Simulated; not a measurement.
# C started on an As site in zincblende AlAs, 64 atoms, charge −1

Aim: let the atoms about the defect relax, then find its formation energy and its levels in the gap by PBEsol and HSE06.

Program: an electronic-structure code, PAW, plane waves. These are calculated values, not measurements.

## 1. The starting cell

64 atoms (32 Al, 31 As, 1 C); a = 11.348 Å, b = 11.348 Å, c = 11.348 Å, α = 90.00°, β = 90.00°, γ = 90.00°. All atoms were shaken off their sites by about 0.02 Å along each axis. Defect site 1: (0.625, 0.625, 0.625).

Steps to follow: (2) PBEsol relaxation at the single k point (¼, ¼, ¼), on 1 × NVIDIA GB200 with 8 threads of Arm Neoverse-V2; (3) HSE06 single point at the single k point (¼, ¼, ¼), on 1 × NVIDIA GB200 with 8 threads of Arm Neoverse-V2.

## 2. Relaxation of the positions (PBEsol)

File in.yaml:

```yaml
crystal:
  lattice:
    - [11.348197, 0.000000, 0.000000]
    - [0.000000, 11.348197, 0.000000]
    - [0.000000, 0.000000, 11.348197]
  atoms:
    - { symbol: Al, position: [0.997933, 0.998321, 0.001100] }
    - { symbol: Al, position: [0.999119, 0.999126, 0.499000] }
    - { symbol: Al, position: [0.999614, 0.500080, 0.999608] }
    - { symbol: Al, position: [0.000644, 0.500207, 0.501259] }
    - { symbol: Al, position: [0.502067, 0.999498, 0.999446] }
    - { symbol: Al, position: [0.500402, 0.003691, 0.501723] }
    - { symbol: Al, position: [0.501989, 0.501203, 0.999921] }
    - { symbol: Al, position: [0.500730, 0.500002, 0.503069] }
    - { symbol: Al, position: [0.250962, 0.252428, 0.001905] }
    - { symbol: Al, position: [0.249138, 0.247737, 0.498764] }
    - { symbol: Al, position: [0.249128, 0.749935, 0.999690] }
    - { symbol: Al, position: [0.251353, 0.750815, 0.499826] }
    - { symbol: Al, position: [0.747749, 0.253338, 0.998202] }
    - { symbol: Al, position: [0.749789, 0.246200, 0.500004] }
    - { symbol: Al, position: [0.751058, 0.751469, 0.997894] }
    - { symbol: Al, position: [0.751020, 0.748874, 0.500116] }
    - { symbol: Al, position: [0.248164, 0.998865, 0.250230] }
    - { symbol: Al, position: [0.253180, 0.001908, 0.749386] }
    - { symbol: Al, position: [0.250018, 0.503209, 0.249680] }
    - { symbol: Al, position: [0.252220, 0.499670, 0.752050] }
    - { symbol: Al, position: [0.749732, 0.999397, 0.251250] }
    - { symbol: Al, position: [0.749957, 0.998766, 0.751645] }
    - { symbol: Al, position: [0.750098, 0.501217, 0.251470] }
    - { symbol: Al, position: [0.747545, 0.501948, 0.748695] }
    - { symbol: Al, position: [0.999380, 0.248438, 0.250174] }
    - { symbol: Al, position: [0.999892, 0.251112, 0.753137] }
    - { symbol: Al, position: [0.998742, 0.750751, 0.249875] }
    - { symbol: Al, position: [0.999574, 0.750780, 0.753643] }
    - { symbol: Al, position: [0.497890, 0.250619, 0.254466] }
    - { symbol: Al, position: [0.497715, 0.251164, 0.751710] }
    - { symbol: Al, position: [0.501047, 0.750442, 0.251916] }
    - { symbol: Al, position: [0.500246, 0.749933, 0.752833] }
    - { symbol: As, position: [0.123348, 0.124606, 0.128494] }
    - { symbol: As, position: [0.123588, 0.121738, 0.624559] }
    - { symbol: As, position: [0.122665, 0.625193, 0.126772] }
    - { symbol: As, position: [0.124441, 0.623877, 0.626611] }
    - { symbol: As, position: [0.625460, 0.122323, 0.122814] }
    - { symbol: As, position: [0.627053, 0.123193, 0.624032] }
    - { symbol: As, position: [0.627147, 0.625527, 0.121164] }
    - { symbol: As, position: [0.374997, 0.374914, 0.124547] }
    - { symbol: As, position: [0.374482, 0.375255, 0.626450] }
    - { symbol: As, position: [0.375541, 0.873608, 0.125063] }
    - { symbol: As, position: [0.376182, 0.876265, 0.625229] }
    - { symbol: As, position: [0.876858, 0.373415, 0.124789] }
    - { symbol: As, position: [0.873926, 0.373425, 0.624319] }
    - { symbol: As, position: [0.872216, 0.878106, 0.122167] }
    - { symbol: As, position: [0.875220, 0.876963, 0.622857] }
    - { symbol: As, position: [0.374440, 0.125471, 0.375896] }
    - { symbol: As, position: [0.373067, 0.123508, 0.876401] }
    - { symbol: As, position: [0.371293, 0.623921, 0.377505] }
    - { symbol: As, position: [0.376071, 0.627936, 0.878128] }
    - { symbol: As, position: [0.872128, 0.125895, 0.372420] }
    - { symbol: As, position: [0.872871, 0.124428, 0.875283] }
    - { symbol: As, position: [0.876786, 0.626597, 0.375736] }
    - { symbol: As, position: [0.875873, 0.626398, 0.878267] }
    - { symbol: As, position: [0.122765, 0.374702, 0.377350] }
    - { symbol: As, position: [0.126296, 0.375368, 0.874678] }
    - { symbol: As, position: [0.122537, 0.874302, 0.376428] }
    - { symbol: As, position: [0.127258, 0.874205, 0.879666] }
    - { symbol: As, position: [0.626186, 0.376184, 0.374646] }
    - { symbol: As, position: [0.626895, 0.374341, 0.874956] }
    - { symbol: As, position: [0.623570, 0.875961, 0.376132] }
    - { symbol: As, position: [0.627805, 0.876288, 0.873458] }
    - { symbol: C, position: [0.624854, 0.625810, 0.626426] }
  symmetry: { detect: false }
kpoints:
  mp_grid: { grid: [1, 1, 1], shift: [0.25, 0.25, 0.25] }
hamiltonian:
  xc: pbesol
total_charge: -1
scf:
  occupations: { method: fermi_dirac, width: 0.01 }
relax:
  f_tol: 0.03
  max_steps: 80
  escape_saddle: false
  adjacent_minimum: "off"
output:
  forces: true
  eigenvalues: true
  populations: true
  charged_corrections: { epsilon: 10.1 }
```

The run is started by

```sh
$ dft run in.yaml --threads 8 --pin off --max-ram 118750MiB --runs-dir r --events-out ev --progress --plain --backend cuda --devices 0, --max-vram 170GiB
```

Further steps of the session: Single point with HSE06.

Before running it: what results should come out? Wanted: for each run, formation energy; host gap; top filled to lowest empty.

**Answer**, as computed:

| level | time | formation energy (eV) | host gap (eV) | top filled to lowest empty (eV) |
| --- | --- | --- | --- | --- |
| PBEsol, relaxation | 4.5 s (GPU) | 2.33 | 1.31 | 1.87 |
| HSE06 | 25 s (GPU) | 3.06 | 2.09 | 2.66 |

```
     quantity                             value
   relaxation  5 recorded steps, 3.36 eV gained
largest shift                     0.45 Å (Al32)
```

The relaxation lowers the energy by 3.36 eV; the largest shift is 0.45 Å (Al32). The formation energy at E_F = VBM goes from 2.33 eV (PBEsol) to 3.06 eV (HSE06), as the host gap goes from 1.31 to 2.09 eV. The reservoirs are the elements' reference phases; where the defect changes the composition, the value depends on that choice. HSE06 shows no level inside the gap that the count of atoms sharing it marks as tightly localised. No spin–orbit coupling is included; with elements this heavy it would shift the edges. The host's edges were read at Γ, so band-like levels at this k point need not coincide with them. One k point and a cell of this size can leave errors of several tenths of an eV. The dielectric constant of 10.1 in the correction is an assumed value.
